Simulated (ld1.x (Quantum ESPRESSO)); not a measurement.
# Nickel: generating and testing an RRKJ potential, part 2 of 2

Do these settings give a usable potential? It is generated, then checked for transferability, scattering, ghosts and hardness.

ld1.x (Quantum ESPRESSO) 7.5; LDA (PW92), scalar-relativistic. Step numbers count through all parts.

**3. Transferability test**

Ni.test.in

```
 &input
   title='Ni', zed=28., rel=1, dft='PW', iswitch=2,
   config='[Ar] 3d8 4s2 4p0'
 /
 &test
   file_pseudo='Ni.UPF', nconf=10,
   configts(1)='3s2 3p6 3d8 4s2 4p0',
   configts(2)='3s2 3p6 3d8 4s1 4p0',
   configts(3)='3s2 3p6 3d8 4s0 4p0',
   configts(4)='3s2 3p6 3d7 4s0 4p0',
   configts(5)='3s2 3p5 3d8 4s2 4p0',
   configts(6)='3s2 3p6 3d8 4s0 4p1',
   configts(7)='3s2 3p6 3d9 4s1 4p0',
   configts(8)='3s2 3p6 3d8 4s0 4p2',
   configts(9)='3s2 3p6 3d8 4s2 4p0', lsdts(9)=1,
   configts(10)='3s2 3p6 3d8 4s1 4p0', lsdts(10)=1
 /
```

Launch:

```
$ ld1.x < Ni.test.in > Ni.test.out
```

Ni.test.out, the pseudopotential blocks:

```text
     ---------------------- Testing the pseudopotential ----------------------

     Ni
     scalar relativistic calculation

     atomic number is 28.00   valence charge is 18.00
     dft =PW   lsd =0 sic =0 latt =0  beta=0.20 tr2=1.0E-14
     mesh =1195 r(mesh) =  98.77016 xmin = -7.00 dx = 0.01250

     n l     nl             e AE (Ry)        e PS (Ry)    De AE-PS (Ry)
     1 0     3S   1( 2.00)       -8.12167       -8.12167        0.00001
     2 1     3P   1( 6.00)       -5.23750       -5.23751        0.00002
     3 2     3D   1( 8.00)       -0.67180       -0.67181        0.00001
     2 0     4S   1( 2.00)       -0.43067       -0.47486        0.04419  !
     3 1     4P   1( 0.00)       -0.09830       -0.10279        0.00449

     eps = 2.0E-15  iter = 17

     Etot =   -3036.119779 Ry,   -1518.059890 Ha,  -41308.514003 eV
     Etotps =  -355.743276 Ry,    -177.871638 Ha,   -4840.133849 eV

     Ekin =     183.584380 Ry,      91.792190 Ha,    2497.792741 eV
     Encl =    -715.913482 Ry,    -357.956741 Ha,   -9740.499135 eV
     Ehrt =     294.612556 Ry,     147.306278 Ha,    4008.408031 eV
     Ecxc =     -52.296738 Ry,     -26.148369 Ha,    -711.533368 eV
     (Ecc =     -16.122251 Ry,      -8.061125 Ha,    -219.354393 eV)
     Epseu=     -65.729993 Ry,     -32.864997 Ha,    -894.302118 eV

     ---------------------- End of pseudopotential test ----------------------

     ---------------------- Testing the pseudopotential ----------------------

     Ni
     scalar relativistic calculation

     atomic number is 28.00   valence charge is 18.00
     dft =PW   lsd =0 sic =0 latt =0  beta=0.20 tr2=1.0E-14
     mesh =1195 r(mesh) =  98.77016 xmin = -7.00 dx = 0.01250

     n l     nl             e AE (Ry)        e PS (Ry)    De AE-PS (Ry)
     1 0     3S   1( 2.00)       -8.79713       -8.84277        0.04565  !
     2 1     3P   1( 6.00)       -5.91373       -5.95808        0.04435  !
     3 2     3D   1( 8.00)       -1.34235       -1.38566        0.04330  !
     2 0     4S   1( 1.00)       -0.99266       -1.08828        0.09562  !
     3 1     4P   1( 0.00)       -0.57281       -0.62114        0.04833  !

     eps = 5.1E-15  iter = 17

     Etot =   -3035.414623 Ry,   -1517.707312 Ha,  -41298.919866 eV
     Etotps =  -354.969160 Ry,    -177.484580 Ha,   -4829.601463 eV
     dEtot_ae =       0.705156 Ry
     dEtot_ps =       0.774116 Ry,   Delta E=      -0.068960 Ry

     Ekin =     184.237696 Ry,      92.118848 Ha,    2506.681548 eV
     Encl =    -703.225967 Ry,    -351.612983 Ha,   -9567.876703 eV
     Ehrt =     282.138569 Ry,     141.069285 Ha,    3838.690789 eV
     Ecxc =     -51.741909 Ry,     -25.870954 Ha,    -703.984535 eV
     (Ecc =     -16.122251 Ry,      -8.061125 Ha,    -219.354393 eV)
     Epseu=     -66.377549 Ry,     -33.188774 Ha,    -903.112562 eV

     ---------------------- End of pseudopotential test ----------------------

     ---------------------- Testing the pseudopotential ----------------------

     Ni
     scalar relativistic calculation

     atomic number is 28.00   valence charge is 18.00
     dft =PW   lsd =0 sic =0 latt =0  beta=0.20 tr2=1.0E-14
     mesh =1195 r(mesh) =  98.77016 xmin = -7.00 dx = 0.01250

     n l     nl             e AE (Ry)        e PS (Ry)    De AE-PS (Ry)
     1 0     3S   1( 2.00)       -9.57527       -9.67533        0.10006  !
     2 1     3P   1( 6.00)       -6.69241       -6.78878        0.09637  !
     3 2     3D   1( 8.00)       -2.11016       -2.20464        0.09447  !
     2 0     4S   1( 0.00)       -1.60490       -1.77791        0.17301  !
     3 1     4P   1( 0.00)       -1.10631       -1.23220        0.12589  !

     eps = 2.2E-15  iter = 17

     Etot =   -3034.117141 Ry,   -1517.058571 Ha,  -41281.266723 eV
     Etotps =  -353.541462 Ry,    -176.770731 Ha,   -4810.176640 eV
     dEtot_ae =       2.002638 Ry
     dEtot_ps =       2.201814 Ry,   Delta E=      -0.199176 Ry

     Ekin =     184.974420 Ry,      92.487210 Ha,    2516.705198 eV
     Encl =    -688.598892 Ry,    -344.299446 Ha,   -9368.865208 eV
     Ehrt =     268.513496 Ry,     134.256748 Ha,    3653.312220 eV
     Ecxc =     -51.113724 Ry,     -25.556862 Ha,    -695.437649 eV
     (Ecc =     -16.122251 Ry,      -8.061125 Ha,    -219.354393 eV)
     Epseu=     -67.316762 Ry,     -33.658381 Ha,    -915.891199 eV

     ---------------------- End of pseudopotential test ----------------------

     ---------------------- Testing the pseudopotential ----------------------

     Ni
     scalar relativistic calculation

     atomic number is 28.00   valence charge is 18.00
     dft =PW   lsd =0 sic =0 latt =0  beta=0.20 tr2=1.0E-14
     mesh =1195 r(mesh) =  98.77016 xmin = -7.00 dx = 0.01250

     n l     nl             e AE (Ry)        e PS (Ry)    De AE-PS (Ry)
     1 0     3S   1( 2.00)      -11.03059      -11.14107        0.11048  !
     2 1     3P   1( 6.00)       -8.13176       -8.23743        0.10567  !
     3 2     3D   1( 7.00)       -3.48316       -3.58453        0.10137  !
     2 0     4S   1( 0.00)       -2.46586       -2.70251        0.23666  !
     3 1     4P   1( 0.00)       -1.86613       -2.03557        0.16943  !

     eps = 2.7E-15  iter = 18

     Etot =   -3031.338647 Ry,   -1515.669324 Ha,  -41243.463385 eV
     Etotps =  -350.663966 Ry,    -175.331983 Ha,   -4771.026304 eV
     dEtot_ae =       4.781132 Ry
     dEtot_ps =       5.079311 Ry,   Delta E=      -0.298179 Ry

     Ekin =     179.731116 Ry,      89.865558 Ha,    2445.366411 eV
     Encl =    -660.834596 Ry,    -330.417298 Ha,   -8991.112724 eV
     Ehrt =     246.159934 Ry,     123.079967 Ha,    3349.176514 eV
     Ecxc =     -49.688814 Ry,     -24.844407 Ha,    -676.050753 eV
     (Ecc =     -16.122251 Ry,      -8.061125 Ha,    -219.354393 eV)
     Epseu=     -66.031605 Ry,     -33.015802 Ha,    -898.405754 eV

     ---------------------- End of pseudopotential test ----------------------

     ---------------------- Testing the pseudopotential ----------------------

     Ni
     scalar relativistic calculation

     atomic number is 28.00   valence charge is 18.00
     dft =PW   lsd =0 sic =0 latt =0  beta=0.20 tr2=1.0E-14
     mesh =1195 r(mesh) =  98.77016 xmin = -7.00 dx = 0.01250

     n l     nl             e AE (Ry)        e PS (Ry)    De AE-PS (Ry)
     1 0     3S   1( 2.00)       -9.38422       -9.38527        0.00105
     2 1     3P   1( 5.00)       -6.48605       -6.48348       -0.00257
     3 2     3D   1( 8.00)       -1.84399       -1.84639        0.00240
     2 0     4S   1( 2.00)       -1.12997       -1.21709        0.08712  !
     3 1     4P   1( 0.00)       -0.66279       -0.69270        0.02991  !

     eps = 1.8E-15  iter = 12

     Etot =   -3030.282497 Ry,   -1515.141248 Ha,  -41229.093727 eV
     Etotps =  -349.904072 Ry,    -174.952036 Ha,   -4760.687424 eV
     dEtot_ae =       5.837283 Ry
     dEtot_ps =       5.839205 Ry,   Delta E=      -0.001922 Ry

     Ekin =     187.534499 Ry,      93.767250 Ha,    2551.536847 eV
     Encl =    -691.688901 Ry,    -345.844450 Ha,   -9410.906921 eV
     Ehrt =     274.005669 Ry,     137.002835 Ha,    3728.037049 eV
     Ecxc =     -50.998303 Ry,     -25.499152 Ha,    -693.867264 eV
     (Ecc =     -16.122251 Ry,      -8.061125 Ha,    -219.354393 eV)
     Epseu=     -68.757036 Ry,     -34.378518 Ha,    -935.487136 eV

     ---------------------- End of pseudopotential test ----------------------

     ---------------------- Testing the pseudopotential ----------------------

     Ni
     scalar relativistic calculation

     atomic number is 28.00   valence charge is 18.00
     dft =PW   lsd =0 sic =0 latt =0  beta=0.20 tr2=1.0E-14
     mesh =1195 r(mesh) =  98.77016 xmin = -7.00 dx = 0.01250

     n l     nl             e AE (Ry)        e PS (Ry)    De AE-PS (Ry)
     1 0     3S   1( 2.00)       -8.91765       -8.97980        0.06215  !
     2 1     3P   1( 6.00)       -6.03422       -6.09342        0.05920  !
     3 2     3D   1( 8.00)       -1.45821       -1.51497        0.05675  !
     2 0     4S   1( 0.00)       -1.06593       -1.16852        0.10259  !
     3 1     4P   1( 1.00)       -0.63618       -0.68069        0.04451  !

     eps = 3.0E-15  iter = 19

     Etot =   -3034.990354 Ry,   -1517.495177 Ha,  -41293.147392 eV
     Etotps =  -354.491633 Ry,    -177.245817 Ha,   -4823.104375 eV
     dEtot_ae =       1.129425 Ry
     dEtot_ps =       1.251643 Ry,   Delta E=      -0.122218 Ry

     Ekin =     185.204455 Ry,      92.602228 Ha,    2519.834980 eV
     Encl =    -700.962203 Ry,    -350.481101 Ha,   -9537.076624 eV
     Ehrt =     279.922399 Ry,     139.961200 Ha,    3808.538261 eV
     Ecxc =     -51.601873 Ry,     -25.800937 Ha,    -702.079255 eV
     (Ecc =     -16.122251 Ry,      -8.061125 Ha,    -219.354393 eV)
     Epseu=     -67.054411 Ry,     -33.527205 Ha,    -912.321737 eV

     ---------------------- End of pseudopotential test ----------------------

     ---------------------- Testing the pseudopotential ----------------------

     Ni
     scalar relativistic calculation

     atomic number is 28.00   valence charge is 18.00
     dft =PW   lsd =0 sic =0 latt =0  beta=0.20 tr2=1.0E-14
     mesh =1195 r(mesh) =  98.77016 xmin = -7.00 dx = 0.01250

     n l     nl             e AE (Ry)        e PS (Ry)    De AE-PS (Ry)
     1 0     3S   1( 2.00)       -7.75240       -7.77902        0.02662  !
     2 1     3P   1( 6.00)       -4.87747       -4.90223        0.02476  !
     3 2     3D   1( 9.00)       -0.36150       -0.38572        0.02422  !
     2 0     4S   1( 1.00)       -0.34767       -0.39725        0.04958  !
     3 1     4P   1( 0.00)       -0.06184       -0.07335        0.01151  !

     eps = 4.0E-15  iter = 20

     Etot =   -3036.240101 Ry,   -1518.120051 Ha,  -41310.151068 eV
     Etotps =  -355.830073 Ry,    -177.915037 Ha,   -4841.314781 eV
     dEtot_ae =      -0.120322 Ry
     dEtot_ps =      -0.086797 Ry,   Delta E=      -0.033525 Ry

     Ekin =     186.962223 Ry,      93.481111 Ha,    2543.750629 eV
     Encl =    -723.114000 Ry,    -361.557000 Ha,   -9838.467172 eV
     Ehrt =     300.027189 Ry,     150.013595 Ha,    4082.077866 eV
     Ecxc =     -52.720810 Ry,     -26.360405 Ha,    -717.303157 eV
     (Ecc =     -16.122251 Ry,      -8.061125 Ha,    -219.354393 eV)
     Epseu=     -66.984676 Ry,     -33.492338 Ha,    -911.372947 eV

     ---------------------- End of pseudopotential test ----------------------

     ---------------------- Testing the pseudopotential ----------------------

     Ni
     scalar relativistic calculation

     atomic number is 28.00   valence charge is 18.00
     dft =PW   lsd =0 sic =0 latt =0  beta=0.20 tr2=1.0E-14
     mesh =1195 r(mesh) =  98.77016 xmin = -7.00 dx = 0.01250

     n l     nl             e AE (Ry)        e PS (Ry)    De AE-PS (Ry)
     1 0     3S   1( 2.00)       -8.38872       -8.41911        0.03039  !
     2 1     3P   1( 6.00)       -5.50492       -5.53261        0.02769  !
     3 2     3D   1( 8.00)       -0.93121       -0.95654        0.02534  !
     2 0     4S   1( 0.00)       -0.59409       -0.65701        0.06292  !
     3 1     4P   1( 2.00)       -0.21610       -0.22218        0.00609  !

     eps = 7.0E-16  iter = 20

     Etot =   -3035.408608 Ry,   -1517.704304 Ha,  -41298.838027 eV
     Etotps =  -354.933576 Ry,    -177.466788 Ha,   -4829.117320 eV
     dEtot_ae =       0.711171 Ry
     dEtot_ps =       0.809700 Ry,   Delta E=      -0.098529 Ry

     Ekin =     185.313199 Ry,      92.656599 Ha,    2521.314514 eV
     Encl =    -710.947995 Ry,    -355.473998 Ha,   -9672.940249 eV
     Ehrt =     289.617908 Ry,     144.808954 Ha,    3940.452381 eV
     Ecxc =     -52.000225 Ry,     -26.000113 Ha,    -707.499109 eV
     (Ecc =     -16.122251 Ry,      -8.061125 Ha,    -219.354393 eV)
     Epseu=     -66.916463 Ry,     -33.458231 Ha,    -910.444858 eV

     ---------------------- End of pseudopotential test ----------------------

     ---------------------- Testing the pseudopotential ----------------------

     Ni
     scalar relativistic calculation

     atomic number is 28.00   valence charge is 18.00
     dft =PW   lsd =1 sic =0 latt =0  beta=0.20 tr2=1.0E-14
     mesh =1195 r(mesh) =  98.77016 xmin = -7.00 dx = 0.01250

     n l     nl             e AE (Ry)        e PS (Ry)    De AE-PS (Ry)
     1 0     3S   1( 1.00)       -8.19338       -8.19572        0.00234
     2 1     3P   1( 3.00)       -5.30740       -5.31315        0.00575  !
     3 2     3D   1( 5.00)       -0.73429       -0.73693        0.00264
     2 0     4S   1( 1.00)       -0.44270       -0.48699        0.04429  !
     3 1     4P   1( 0.00)       -0.10247       -0.10674        0.00427
     1 0     3S   2( 1.00)       -8.03231       -8.02848       -0.00383
     2 1     3P   2( 3.00)       -5.15063       -5.14342       -0.00721  !
     3 2     3D   2( 3.00)       -0.59575       -0.59250       -0.00324
     2 0     4S   2( 1.00)       -0.41766       -0.46148        0.04382  !
     3 1     4P   2( 0.00)       -0.09433       -0.09890        0.00457

     eps = 4.3E-15  iter = 17

     Etot =   -3036.189067 Ry,   -1518.094534 Ha,  -41309.456715 eV
     Etotps =  -355.815519 Ry,    -177.907760 Ha,   -4841.116763 eV
     dEtot_ae =      -0.069288 Ry
     dEtot_ps =      -0.072243 Ry,   Delta E=       0.002955 Ry

     Ekin =     183.734312 Ry,      91.867156 Ha,    2499.832665 eV
     Encl =    -716.060426 Ry,    -358.030213 Ha,   -9742.498407 eV
     Ehrt =     294.707609 Ry,     147.353804 Ha,    4009.701287 eV
     Ecxc =     -52.384310 Ry,     -26.192155 Ha,    -712.724843 eV
     (Ecc =     -16.122251 Ry,      -8.061125 Ha,    -219.354393 eV)
     Epseu=     -65.812705 Ry,     -32.906352 Ha,    -895.427465 eV

     ---------------------- End of pseudopotential test ----------------------

     ---------------------- Testing the pseudopotential ----------------------

     Ni
     scalar relativistic calculation

     atomic number is 28.00   valence charge is 18.00
     dft =PW   lsd =1 sic =0 latt =0  beta=0.20 tr2=1.0E-14
     mesh =1195 r(mesh) =  98.77016 xmin = -7.00 dx = 0.01250

     n l     nl             e AE (Ry)        e PS (Ry)    De AE-PS (Ry)
     1 0     3S   1( 1.00)       -8.86336       -8.91381        0.05045  !
     2 1     3P   1( 3.00)       -5.97883       -6.03117        0.05234  !
     3 2     3D   1( 5.00)       -1.40565       -1.45294        0.04729  !
     2 0     4S   1( 1.00)       -1.03446       -1.12256        0.08810  !
     3 1     4P   1( 0.00)       -0.60439       -0.64507        0.04067  !
     1 0     3S   2( 1.00)       -8.69945       -8.74101        0.04157  !
     2 1     3P   2( 3.00)       -5.81757       -5.85476        0.03719  !
     3 2     3D   2( 3.00)       -1.24904       -1.29087        0.04183  !
     2 0     4S   2( 0.00)       -0.92564       -1.03981        0.11417  !
     3 1     4P   2( 0.00)       -0.52029       -0.58817        0.06788  !

     eps = 2.7E-15  iter = 15

     Etot =   -3035.519500 Ry,   -1517.759750 Ha,  -41300.346790 eV
     Etotps =  -355.070739 Ry,    -177.535369 Ha,   -4830.983510 eV
     dEtot_ae =       0.600279 Ry
     dEtot_ps =       0.672538 Ry,   Delta E=      -0.072259 Ry

     Ekin =     184.346279 Ry,      92.173139 Ha,    2508.158897 eV
     Encl =    -703.460784 Ry,    -351.730392 Ha,   -9571.071552 eV
     Ehrt =     282.327033 Ry,     141.163516 Ha,    3841.254969 eV
     Ecxc =     -51.861520 Ry,     -25.930760 Ha,    -705.611928 eV
     (Ecc =     -16.122251 Ry,      -8.061125 Ha,    -219.354393 eV)
     Epseu=     -66.421746 Ry,     -33.210873 Ha,    -903.713897 eV

     ---------------------- End of pseudopotential test ----------------------
```

The tests as a table, with energies relative to 3s2 3p6 3d8 4s2 4p0. Spin-polarised rows fill open shells by Hund's rule and count from the unpolarised reference.

| valence configuration | charge | ΔE all-electron (eV) | error AE − PS (meV) |
| --- | --- | --- | --- |
| 3s2 3p6 3d8 4s1 4p0 | +1 | 9.594 | -938 |
| 3s2 3p6 3d8 4s0 4p0 | +2 | 27.247 | -2710 |
| 3s2 3p6 3d7 4s0 4p0 | +3 | 65.051 | -4057 |
| 3s2 3p5 3d8 4s2 4p0 | +1 | 79.420 | -26 |
| 3s2 3p6 3d8 4s0 4p1 | +1 | 15.367 | -1663 |
| 3s2 3p6 3d9 4s1 4p0 | 0 | -1.637 | -456 |
| 3s2 3p6 3d8 4s0 4p2 | 0 | 9.676 | -1341 |
| 3s2 3p6 3d8 4s2 4p0 (spin-polarised) | 0 | -0.943 | +40 |
| 3s2 3p6 3d8 4s1 4p0 (spin-polarised) | +1 | 8.167 | -983 |

**4. Scattering by logarithmic derivatives**

Taken from the files of the generation run. The phase is arctan(r·u′/u) with u = r·R, unwrapped, with energies in Ry. A pole is an energy at which the radial function vanishes at the test radius. The pseudo phase is shifted by a multiple of π to meet the all-electron one at the reference energy. Levels narrower than the energy grid can be missing from the poles. The last column is the largest difference on the grid between −1 and +1 Ry.

| channel | radius (bohr) | reference (Ry) | poles AE | poles PS | window around the reference with phases within 0.05 rad (Ry) | largest difference near zero (rad) |
| --- | --- | --- | --- | --- | --- | --- |
| s | 1.21 | -8.12 | -6.30 | -6.35 | below -0.2 | 0.072 |
| p | 1.21 | -5.24 | -3.12 | -3.17 | below 3.8 | 0.018 |
| d | 1.21 | -0.67 | 1.78 | 1.76 | the whole range | 0.001 |

Phases (rad) along the scan:

```csv
E (Ry),s AE,s PS,d AE,d PS
-10.00,0.647,0.627,1.300,1.298
-9.52,0.225,0.202,1.292,1.290
-9.04,-0.428,-0.441,1.283,1.282
-8.56,-0.950,-0.952,1.274,1.272
-8.08,-1.229,-1.229,1.263,1.262
-7.60,-1.381,-1.382,1.252,1.250
-7.12,-1.474,-1.476,1.238,1.236
-6.64,-1.537,-1.541,1.223,1.221
-6.16,-1.583,-1.588,1.205,1.203
-5.68,-1.619,-1.626,1.184,1.182
-5.20,-1.648,-1.656,1.159,1.156
-4.72,-1.672,-1.683,1.128,1.125
-4.24,-1.694,-1.706,1.088,1.085
-3.76,-1.713,-1.728,1.037,1.033
-3.28,-1.731,-1.748,0.965,0.962
-2.80,-1.748,-1.768,0.861,0.857
-2.32,-1.764,-1.788,0.697,0.693
-1.84,-1.780,-1.808,0.419,0.416
-1.36,-1.797,-1.829,-0.039,-0.041
-0.88,-1.813,-1.851,-0.587,-0.588
-0.40,-1.830,-1.876,-0.992,-0.992
0.08,-1.848,-1.902,-1.231,-1.232
0.56,-1.867,-1.932,-1.376,-1.377
1.04,-1.887,-1.967,-1.472,-1.474
1.52,-1.910,-2.007,-1.541,-1.543
2.00,-1.934,-2.055,-1.593,-1.596
2.48,-1.962,-2.113,-1.636,-1.639
2.96,-1.992,-2.185,-1.672,-1.675
3.44,-2.027,-2.278,-1.705,-1.708
3.92,-2.068,-2.398,-1.734,-1.738
4.40,-2.116,-2.557,-1.763,-1.766
4.88,-2.172,-2.765,-1.791,-1.794
```

**5. Plane-wave convergence, by spherical Bessel functions**

A separate test, outside the generator: the pseudo-atom's Hamiltonian at the reference potential is diagonalised in spherical Bessel functions j_l(qr) that vanish at 20 bohr, with q² up to the cutoff.

All-electron valence levels (Ry): 3p -5.2375, 4p -0.0983, 3d -0.6718, 3s -8.1217, 4s -0.4307. The lowest levels of each channel (Ry) by cutoff; the last column sums, over occupied levels, occupation times the distance from the level at 400 Ry. A positive value at high cutoff is not a bound level.

```csv
cutoff (Ry),p #1,p #2,d #1,s #1,s #2,f #1,Σ f·Δε (mRy)
8,-1.5299,-0.0039,0.0643,-6.9012,-0.3103,0.1143,30905.1
25,-4.2745,-0.0667,0.0632,-7.9942,-0.4656,0.1143,11932.5
50,-5.1452,-0.0974,0.0438,-8.0811,-0.4712,0.1143,6368.4
100,-5.2027,-0.1011,-0.5867,-8.1170,-0.4747,0.1143,900.3
180,-5.2363,-0.1027,-0.6715,-8.1215,-0.4748,0.1143,10.8
200,-5.2372,-0.1028,-0.6717,-8.1216,-0.4749,0.1143,3.4
300,-5.2375,-0.1028,-0.6718,-8.1217,-0.4749,0.1143,0.5
400,-5.2376,-0.1028,-0.6719,-8.1217,-0.4749,0.1143,0.0
```

The sum stays within 10 mRy from 200 Ry and within 1 mRy from 300 Ry. The sum leaves out empty levels, which can need more. Ghost test: no level below the all-electron spectrum of its channel (p, d, s, f tested).

**6. Outcome**

What follows sums up all 2 parts.

```
                                                quantity                               value
               cutoffs for 10 and 1 mRy, occupied levels                   200 Ry and 300 Ry
                                            bound ghosts                          none found
                       largest miss of a reference level                        601 meV (4s)
         largest test error (AE − PS), unpolarised tests  -4057 meV, for 3s2 3p6 3d7 4s0 4p0
largest phase difference near zero energy, channels read                           0.072 rad
```

**Reading.** Already in the reference configuration the 4s level is off by 601 meV; it has no partial wave or projector of its own. By total energies transferability is poor: the largest error is 4057 meV on 65.1 eV, for 3s2 3p6 3d7 4s0 4p0. That test lies far up in energy; among those under 40 eV, nearer to bonding, the largest error is 2710 meV. By its cutoff, 200 Ry for the looser tolerance, it is very hard. The slowest occupied level is 3p: taken alone it needs 200 Ry to come within 1 mRy, against 160 Ry for 3d. It is free of bound ghosts as far as tested. Of the channels read, s scatters worst near zero energy, by up to 0.07 rad. All of this concerns the isolated atom, not yet a solid.

Timing: the run behind this took 1.4 s of wall time on one thread of Arm Neoverse V2. The machine was shared, so the time is rough.
